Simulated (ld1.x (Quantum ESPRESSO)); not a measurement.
# An RRKJ potential for germanium, from input to tests

Task: generate the file, and judge it by its errors in other configurations, its logarithmic derivatives, its ghosts and its cutoff.

The numbers are computed with ld1.x (Quantum ESPRESSO) 7.5 (PBE, scalar-relativistic, spin-unpolarised reference atom).

### Step 1. The atom and the settings

The settings as typed:

```
element                 : germanium (Ge, Z = 32)
type                    : norm-conserving RRKJ (Kleinman–Bylander form)
frozen core             : [Ar]
valence charge          : 14
reference configuration : 3d10 4s2 4p2
partial waves           : 4p (bound): rc 1.85 bohr; 3d (bound): rc 0.60 bohr; 4f channel at 0.25 Ry: rc 1.95 bohr; 4s (bound): rc 1.50 bohr
local potential         : the s channel
core correction         : a·sin(br)/r model core inside 0.40 bohr
```

The nodes and maxima of the atom's own shells, from an earlier all-electron run, set the scale for the radii.

All-electron outer shells of the reference configuration (PBE, scalar-relativistic, ld1.x):

| shell | level (eV) | outermost node (bohr) | outermost maximum (bohr) |
| --- | --- | --- | --- |
| 3s | -168.49 | 0.26 | 0.54 |
| 3p | -115.62 | 0.23 | 0.54 |
| 3d | -29.31 | – | 0.50 |
| 4s | -11.73 | 0.77 | 1.75 |
| 4p | -3.90 | 0.82 | 2.22 |

### Step 2. Generating the potential

Input file Ge.in:

```
 &input
   title='Ge', zed=32., rel=1, dft='PBE', iswitch=3,
   config='[Ar] 3d10 4s2 4p2 4f-2',
   nld=4, rlderiv=2.15, eminld=-4.0, emaxld=5.0, deld=0.02
 /
 &inputp
   pseudotype=2, tm=.false., lloc=0,
   nlcc=.true., rcore=0.40,
   file_pseudopw='Ge.UPF', file_wfcaegen='ae.wfc', file_wfcncgen='nc.wfc', file_beta='beta', file_chi='chi'
 /
4
4P  2  1   2.00   0.00  1.85  1.85  0.0
3D  3  2  10.00   0.00  0.60  0.60  0.0
4F  4  3  -2.00   0.25  1.95  1.95  0.0
4S  1  0   2.00   0.00  1.50  1.50  0.0
 &test
   configts(1)='3d10 4s2 4p2'
 /
```

Launch:

```
$ ld1.x < Ge.in > Ge.out
```

The output, Ge.out (without the banner and most projector matrices):

```text
     Program LD1 v.7.5
     --------------------------- All-electron run ----------------------------

     Ge
     scalar relativistic calculation

     atomic number is 32.00
     dft =PBE   lsd =0 sic =0 latt =0  beta=0.20 tr2=1.0E-14
     Exchange-correlation= PBE
                           (   1   4   3   4   0   0   0)
     mesh =1207 r(mesh) = 100.41023 a.u. xmin = -7.00 dx = 0.01250
     1 Ry =  13.60569312 eV, c = 137.03599908

     n l     nl                  e(Ry)          e(Ha)          e(eV)
     1 0     1S 1( 2.00)      -805.6314      -402.8157    -10961.1741
     2 0     2S 1( 2.00)      -100.8250       -50.4125     -1371.7939
     2 1     2P 1( 6.00)       -88.1036       -44.0518     -1198.7111
     3 0     3S 1( 2.00)       -12.3839        -6.1919      -168.4909
     3 1     3P 1( 6.00)        -8.4979        -4.2490      -115.6205
     3 2     3D 1(10.00)        -2.1543        -1.0772       -29.3109
     4 0     4S 1( 2.00)        -0.8622        -0.4311       -11.7311
     4 1     4P 1( 2.00)        -0.2863        -0.1431        -3.8953

     final scf error:  3.0E-15 reached in  36 iterations

     Etot =   -4197.669992 Ry,   -2098.834996 Ha,  -57112.209742 eV

     Ekin =    4273.695468 Ry,    2136.847734 Ha,   58146.589038 eV
     Encl =  -10116.689522 Ry,   -5058.344761 Ha, -137644.573051 eV
     Eh   =    1804.321722 Ry,     902.160861 Ha,   24549.047641 eV
     Exc  =    -158.997660 Ry,     -79.498830 Ha,   -2163.273369 eV

     normalization and overlap integrals

     s(1S/1S) =  1.000000  <r> =   0.0470  <r2> =    0.0030  r(max) =   0.0309
     s(2S/2S) =  1.000000  <r> =   0.2100  <r2> =    0.0520  r(max) =   0.1754
     s(2P/2P) =  1.000000  <r> =   0.1837  <r2> =    0.0414  r(max) =   0.1418
     s(3S/3S) =  1.000000  <r> =   0.6242  <r2> =    0.4495  r(max) =   0.5402
     s(3P/3P) =  1.000000  <r> =   0.6470  <r2> =    0.4929  r(max) =   0.5402
     s(3D/3D) =  1.000000  <r> =   0.7365  <r2> =    0.6969  r(max) =   0.5012
     s(4S/4S) =  1.000000  <r> =   2.1162  <r2> =    5.1841  r(max) =   1.7494
     s(4P/4P) =  1.000000  <r> =   2.8993  <r2> =   10.0650  r(max) =   2.2184

     ------------------------ End of All-electron run ------------------------

     --------------------- Generating NC pseudopotential ---------------------

      Generating local pot.: lloc=0, matching radius rcloc =   1.5000

      Computing core charge for nlcc:

       r > 0.40 : true rho core
       r < 0.40 : rho core = a sin(br)/r    a=  32.65  b=   4.27

      Integrated core pseudo-charge :   9.28

      Wfc   4P  rcut= 1.839  Estimated cut-off energy=       50.68 Ry
      This function has    0 nodes for 0 < r <    1.839

      Wfc   3D  rcut= 0.597  Estimated cut-off energy=      647.56 Ry
      This function has    0 nodes for 0 < r <    0.597

      Wfc   4F  rcut= 1.933  Estimated cut-off energy=       74.67 Ry
      This function has    0 nodes for 0 < r <    1.933

     ------------------- End of pseudopotential generation -------------------

     [... the all-electron block is printed once more ...]


     Computing logarithmic derivative in   2.15014
     Computing logarithmic derivative in   2.15014
     Computing the partial wave expansion
       no projector for channel:   0
     R is outside the sphere for l=    1 j= 0.00
     R is outside the sphere for l=    2 j= 0.00
     R is outside the sphere for l=    3 j= 0.00

     ---------------------- Testing the pseudopotential ----------------------

     Ge
     scalar relativistic calculation

     atomic number is 32.00   valence charge is 14.00
     dft =PBE   lsd =0 sic =0 latt =0  beta=0.20 tr2=1.0E-14
     mesh =1207 r(mesh) = 100.41023 xmin = -7.00 dx = 0.01250

     n l     nl             e AE (Ry)        e PS (Ry)    De AE-PS (Ry)
     3 2     3D   1(10.00)       -2.15431       -2.15431        0.00000
     1 0     4S   1( 2.00)       -0.86222       -0.86222        0.00000
     2 1     4P   1( 2.00)       -0.28630       -0.28630        0.00000

     eps = 9.6E-15  iter = 24

     Etot =   -4197.669992 Ry,   -2098.834996 Ha,  -57112.209742 eV
     Etotps =  -211.359422 Ry,    -105.679711 Ha,   -2875.691431 eV

     Ekin =     284.532442 Ry,     142.266221 Ha,    3871.261088 eV
     Encl =    -283.375692 Ry,    -141.687846 Ha,   -3855.522704 eV
     Ehrt =     169.125712 Ry,      84.562856 Ha,    2301.072532 eV
     Ecxc =     -54.942334 Ry,     -27.471167 Ha,    -747.528540 eV
     (Ecc =     -22.098756 Ry,     -11.049378 Ha,    -300.668893 eV)
     Epseu=    -326.699549 Ry,    -163.349775 Ha,   -4444.973807 eV

     ---------------------- End of pseudopotential test ----------------------
```

Run time: 2.4 s. Hardware: 1 thread of Intel Xeon Platinum 8488C, shared host. This counts the later configuration tests of the new file too.

All-electron and pseudo partial waves u(r) = r·R(r), from the program's wave files:

```csv
r (bohr),4p AE,4p PS,4s AE,4s PS
0.098,0.1462,0.0009,0.1504,0.0212
0.195,0.0538,0.0040,0.1450,0.0433
0.292,-0.1159,0.0104,-0.1179,0.0676
0.390,-0.2230,0.0217,-0.3058,0.0956
0.488,-0.2454,0.0395,-0.3443,0.1283
0.585,-0.2061,0.0649,-0.2711,0.1668
0.682,-0.1316,0.0983,-0.1376,0.2126
0.780,-0.0398,0.1400,0.0198,0.2672
0.878,0.0558,0.1882,0.1760,0.3306
0.975,0.1471,0.2402,0.3163,0.4006
1.072,0.2313,0.2941,0.4368,0.4750
1.170,0.3074,0.3479,0.5366,0.5496
1.268,0.3737,0.3988,0.6149,0.6178
1.365,0.4300,0.4446,0.6731,0.6733
1.463,0.4778,0.4856,0.7145,0.7145
1.560,0.5170,0.5204,0.7408,0.7408
1.658,0.5489,0.5500,0.7548,0.7548
1.755,0.5738,0.5739,0.7582,0.7582
1.852,0.5926,0.5926,0.7530,0.7530
1.950,0.6062,0.6062,0.7409,0.7409
2.047,0.6148,0.6148,0.7232,0.7232
2.145,0.6192,0.6192,0.7011,0.7011
2.242,0.6200,0.6200,0.6761,0.6761
2.340,0.6175,0.6175,0.6484,0.6484
2.438,0.6123,0.6123,0.6191,0.6191
2.535,0.6049,0.6049,0.5892,0.5892
```

### Step 3. Configuration tests

Input file Ge.test.in:

```
 &input
   title='Ge', zed=32., rel=1, dft='PBE', iswitch=2,
   config='[Ar] 3d10 4s2 4p2 4f-2'
 /
 &test
   file_pseudo='Ge.UPF', nconf=8,
   configts(1)='3d10 4s2 4p2',
   configts(2)='3d10 4s2 4p1',
   configts(3)='3d10 4s2 4p0',
   configts(4)='3d10 4s1 4p0',
   configts(5)='3d10 4s0 4p0',
   configts(6)='3d10 4s0 4p4',
   configts(7)='3d9 4s2 4p3',
   configts(8)='3d10 4s2 4p2.3'
 /
```

Launch:

```
$ ld1.x < Ge.test.in > Ge.test.out
```

Ge.test.out, the pseudopotential blocks, each with the warnings that came before it:

```text
     ---------------------- Testing the pseudopotential ----------------------

     Ge
     scalar relativistic calculation

     atomic number is 32.00   valence charge is 14.00
     dft =PBE   lsd =0 sic =0 latt =0  beta=0.20 tr2=1.0E-14
     mesh =1207 r(mesh) = 100.41023 xmin = -7.00 dx = 0.01250

     n l     nl             e AE (Ry)        e PS (Ry)    De AE-PS (Ry)
     3 2     3D   1(10.00)       -2.15431       -2.15431        0.00000
     1 0     4S   1( 2.00)       -0.86222       -0.86222        0.00000
     2 1     4P   1( 2.00)       -0.28630       -0.28630        0.00000

     eps = 6.7E-15  iter = 23

     Etot =   -4197.669992 Ry,   -2098.834996 Ha,  -57112.209742 eV
     Etotps =  -211.359422 Ry,    -105.679711 Ha,   -2875.691432 eV

     Ekin =     284.532440 Ry,     142.266220 Ha,    3871.261057 eV
     Encl =    -283.375693 Ry,    -141.687846 Ha,   -3855.522713 eV
     Ehrt =     169.125712 Ry,      84.562856 Ha,    2301.072530 eV
     Ecxc =     -54.942334 Ry,     -27.471167 Ha,    -747.528538 eV
     (Ecc =     -22.098756 Ry,     -11.049378 Ha,    -300.668893 eV)
     Epseu=    -326.699546 Ry,    -163.349773 Ha,   -4444.973768 eV

     ---------------------- End of pseudopotential test ----------------------

     ---------------------- Testing the pseudopotential ----------------------

     Ge
     [...]
     n l     nl             e AE (Ry)        e PS (Ry)    De AE-PS (Ry)
     3 2     3D   1(10.00)       -2.81637       -2.81072       -0.00565  !
     1 0     4S   1( 2.00)       -1.45956       -1.45952       -0.00005
     2 1     4P   1( 1.00)       -0.82628       -0.82634        0.00006

     eps = 7.5E-15  iter = 22

     Etot =   -4197.122869 Ry,   -2098.561434 Ha,  -57104.765750 eV
     Etotps =  -210.812202 Ry,    -105.406101 Ha,   -2868.246133 eV
     dEtot_ae =       0.547123 Ry
     dEtot_ps =       0.547219 Ry,   Delta E=      -0.000096 Ry

     [...]
     ---------------------- End of pseudopotential test ----------------------

     Warning: n=3, l=2 expected 0 nodes, found 1
     ---------------------- Testing the pseudopotential ----------------------

     Ge
     [...]
     n l     nl             e AE (Ry)        e PS (Ry)    De AE-PS (Ry)
     3 2     3D   1(10.00)       -3.61570       -3.59928       -0.01641  !
     1 0     4S   1( 2.00)       -2.14976       -2.14981        0.00004
     2 1     4P   1( 0.00)       -1.45571       -1.45593        0.00022

     eps = 6.2E-15  iter = 16

     Etot =   -4195.988126 Ry,   -2097.994063 Ha,  -57089.326796 eV
     Etotps =  -209.677176 Ry,    -104.838588 Ha,   -2852.803307 eV
     dEtot_ae =       1.681865 Ry
     dEtot_ps =       1.682246 Ry,   Delta E=      -0.000381 Ry

     [...]
     ---------------------- End of pseudopotential test ----------------------

     ---------------------- Testing the pseudopotential ----------------------

     Ge
     [...]
     n l     nl             e AE (Ry)        e PS (Ry)    De AE-PS (Ry)
     3 2     3D   1(10.00)       -4.63739       -4.61293       -0.02446  !
     1 0     4S   1( 1.00)       -2.97339       -2.97555        0.00216
     2 1     4P   1( 0.00)       -2.20993       -2.21084        0.00091

     eps = 3.6E-15  iter = 12

     Etot =   -4193.431031 Ry,   -2096.715516 Ha,  -57054.535744 eV
     Etotps =  -207.118902 Ry,    -103.559451 Ha,   -2817.996220 eV
     dEtot_ae =       4.238961 Ry
     dEtot_ps =       4.240520 Ry,   Delta E=      -0.001559 Ry

     [...]
     ---------------------- End of pseudopotential test ----------------------

     ---------------------- Testing the pseudopotential ----------------------

     Ge
     [...]
     n l     nl             e AE (Ry)        e PS (Ry)    De AE-PS (Ry)
     3 2     3D   1(10.00)       -5.73553       -5.70660       -0.02892  !
     1 0     4S   1( 0.00)       -3.84393       -3.85164        0.00771  !
     2 1     4P   1( 0.00)       -3.00875       -3.01220        0.00345

     eps = 3.1E-15  iter =  9

     Etot =   -4190.024885 Ry,   -2095.012443 Ha,  -57008.192764 eV
     Etotps =  -203.707924 Ry,    -101.853962 Ha,   -2771.587504 eV
     dEtot_ae =       7.645107 Ry
     dEtot_ps =       7.651498 Ry,   Delta E=      -0.006391 Ry

     [...]
     ---------------------- End of pseudopotential test ----------------------

     ---------------------- Testing the pseudopotential ----------------------

     Ge
     [...]
     n l     nl             e AE (Ry)        e PS (Ry)    De AE-PS (Ry)
     3 2     3D   1(10.00)       -2.40106       -2.40847        0.00741  !
     1 0     4S   1( 0.00)       -0.99555       -0.99683        0.00128
     2 1     4P   1( 4.00)       -0.38263       -0.38262       -0.00001

     eps = 9.2E-15  iter = 23

     Etot =   -4196.479660 Ry,   -2098.239830 Ha,  -57096.014458 eV
     Etotps =  -210.167842 Ry,    -105.083921 Ha,   -2859.479163 eV
     dEtot_ae =       1.190331 Ry
     dEtot_ps =       1.191580 Ry,   Delta E=      -0.001248 Ry

     [...]
     ---------------------- End of pseudopotential test ----------------------

     ---------------------- Testing the pseudopotential ----------------------

     Ge
     [...]
     n l     nl             e AE (Ry)        e PS (Ry)    De AE-PS (Ry)
     3 2     3D   1( 9.00)       -2.87521       -3.03876        0.16354  !
     1 0     4S   1( 2.00)       -1.03148       -1.03394        0.00245
     2 1     4P   1( 3.00)       -0.37973       -0.37579       -0.00394

     eps = 2.3E-15  iter = 23

     Etot =   -4195.492471 Ry,   -2097.746235 Ha,  -57082.583059 eV
     Etotps =  -209.101998 Ry,    -104.550999 Ha,   -2844.977619 eV
     dEtot_ae =       2.177521 Ry
     dEtot_ps =       2.257424 Ry,   Delta E=      -0.079903 Ry

     [...]
     ---------------------- End of pseudopotential test ----------------------

     ---------------------- Testing the pseudopotential ----------------------

     Ge
     [...]
     n l     nl             e AE (Ry)        e PS (Ry)    De AE-PS (Ry)
     3 2     3D   1(10.00)       -1.99138       -1.99217        0.00079
     1 0     4S   1( 2.00)       -0.70960       -0.70962        0.00003
     2 1     4P   1( 2.30)       -0.14906       -0.14906       -0.00000

     eps = 4.6E-16  iter = 26

     Etot =   -4197.734933 Ry,   -2098.867466 Ha,  -57113.093307 eV
     Etotps =  -211.424367 Ry,    -105.712184 Ha,   -2876.575062 eV
     dEtot_ae =      -0.064941 Ry
     dEtot_ps =      -0.064946 Ry,   Delta E=       0.000005 Ry

     [...]
     ---------------------- End of pseudopotential test ----------------------
```

Excitation and ionisation energies from 3d10 4s2 4p2, with the error of the potential. A star marks tests that logged a warning.

| valence configuration | charge | ΔE all-electron (eV) | error AE − PS (meV) |
| --- | --- | --- | --- |
| 3d10 4s2 4p1 | +1 | 7.444 | -1.3 |
| 3d10 4s2 4p0 * | +2 | 22.883 | -5.2 |
| 3d10 4s1 4p0 | +3 | 57.674 | -21 |
| 3d10 4s0 4p0 | +4 | 104.017 | -87 |
| 3d10 4s0 4p4 | 0 | 16.195 | -17 |
| 3d9 4s2 4p3 | 0 | 29.627 | -1087 |
| 3d10 4s2 4p2.3 | -0.3 | -0.884 | +0.1 |

### Step 4. Does it scatter like the atom?

Taken from the files of the generation run. The phase is arctan(r·u′/u) with u = r·R, unwrapped, with energies in Ry. A pole is an energy at which the radial function vanishes at the test radius. The pseudo phase is shifted by a multiple of π to meet the all-electron one at the reference energy. Levels narrower than the energy grid can be missing from the poles. The last column is the largest difference on the grid between −1 and +1 Ry.

| channel | radius (bohr) | reference (Ry) | poles AE | poles PS | window around the reference with phases within 0.05 rad (Ry) | largest difference near zero (rad) |
| --- | --- | --- | --- | --- | --- | --- |
| s | 2.15 | -0.86 | 1.31 | 1.25 | below 3.7 | 0.005 |
| p | 2.15 | -0.29 | 2.74 | 2.76 | the whole range | 0.000 |
| d | 2.15 | -2.15 | -2.08 | -2.08 | below 0.2 | 0.119 |
| f | 2.15 | 0.25 | none | none | the whole range | 0.000 |

Phases (rad) along the scan:

```csv
E (Ry),d AE,d PS,p AE,p PS
-4.00,1.336,1.337,1.306,1.305
-3.52,1.317,1.319,1.283,1.282
-3.04,1.288,1.290,1.253,1.253
-2.56,1.214,1.219,1.213,1.212
-2.08,-1.583,-1.581,1.155,1.155
-1.60,-1.819,-1.812,1.065,1.065
-1.12,-1.878,-1.867,0.906,0.906
-0.64,-1.933,-1.916,0.576,0.576
-0.16,-2.005,-1.975,-0.120,-0.120
0.32,-2.113,-2.056,-0.840,-0.840
0.80,-2.299,-2.181,-1.190,-1.190
1.28,-2.669,-2.393,-1.359,-1.358
1.76,-3.344,-2.786,-1.456,-1.455
2.24,-3.965,-3.393,-1.521,-1.520
2.72,-4.286,-3.919,-1.569,-1.568
3.20,-4.452,-4.216,-1.609,-1.607
3.68,-4.551,-4.381,-1.645,-1.642
4.16,-4.617,-4.481,-1.680,-1.675
4.64,-4.666,-4.549,-1.716,-1.709
```

### Step 5. Cutoff and ghost test in a Bessel basis

A separate test, outside the generator: the pseudo-atom's Hamiltonian at the reference potential is diagonalised in spherical Bessel functions j_l(qr) that vanish at 20 bohr, with q² up to the cutoff.

All-electron valence levels (Ry): 4p -0.2863, 3d -2.1543, 4s -0.8622. The lowest levels of each channel (Ry) by cutoff; the last column sums, over occupied levels, occupation times the distance from the level at 400 Ry. A positive value at high cutoff is not a bound level.

```csv
cutoff (Ry),p #1,d #1,f #1,s #1,Σ f·Δε (mRy)
8,-0.2679,0.0531,0.1080,-0.8131,22180.6
18,-0.2814,0.0531,0.1080,-0.8553,22068.9
35,-0.2862,0.0530,0.1080,-0.8607,22048.3
55,-0.2863,0.0529,0.1080,-0.8619,22044.3
90,-0.2863,0.0522,0.1080,-0.8622,22036.4
140,-0.2863,-0.1381,0.1080,-0.8622,20133.8
230,-0.2863,-1.7204,0.1080,-0.8622,4311.0
400,-0.2863,-2.1515,0.1080,-0.8622,0.0
```

The sum stays within 10 mRy only somewhere over 300 Ry and within 1 mRy only somewhere over 300 Ry. The sum leaves out empty levels, which can need more. Ghost test: no level below the all-electron spectrum of its channel (p, d, f, s tested).

### Step 6. What came out

| quantity | value |
| --- | --- |
| cutoffs for 10 and 1 mRy, occupied levels | over 300 Ry and over 300 Ry |
| bound ghosts | none found |
| largest test error (AE − PS) | -1087 meV, for 3d9 4s2 4p3 |
| largest phase difference near zero energy, channels read | 0.119 rad |

**Reading.** The worst unpolarised test, 3d9 4s2 4p3, is off by 1087 meV on 29.6 eV; by total energies transferability rates as poor. It counts as very hard, with over 300 Ry needed at the looser tolerance. The slowest occupied level is 3d: taken alone it needs over 300 Ry to come within 1 mRy, against 40 Ry for 4s. It is free of bound ghosts as far as tested. Of the channels read, d scatters worst near zero energy, by up to 0.12 rad. These are tests on the free atom; a crystal test is still owed.
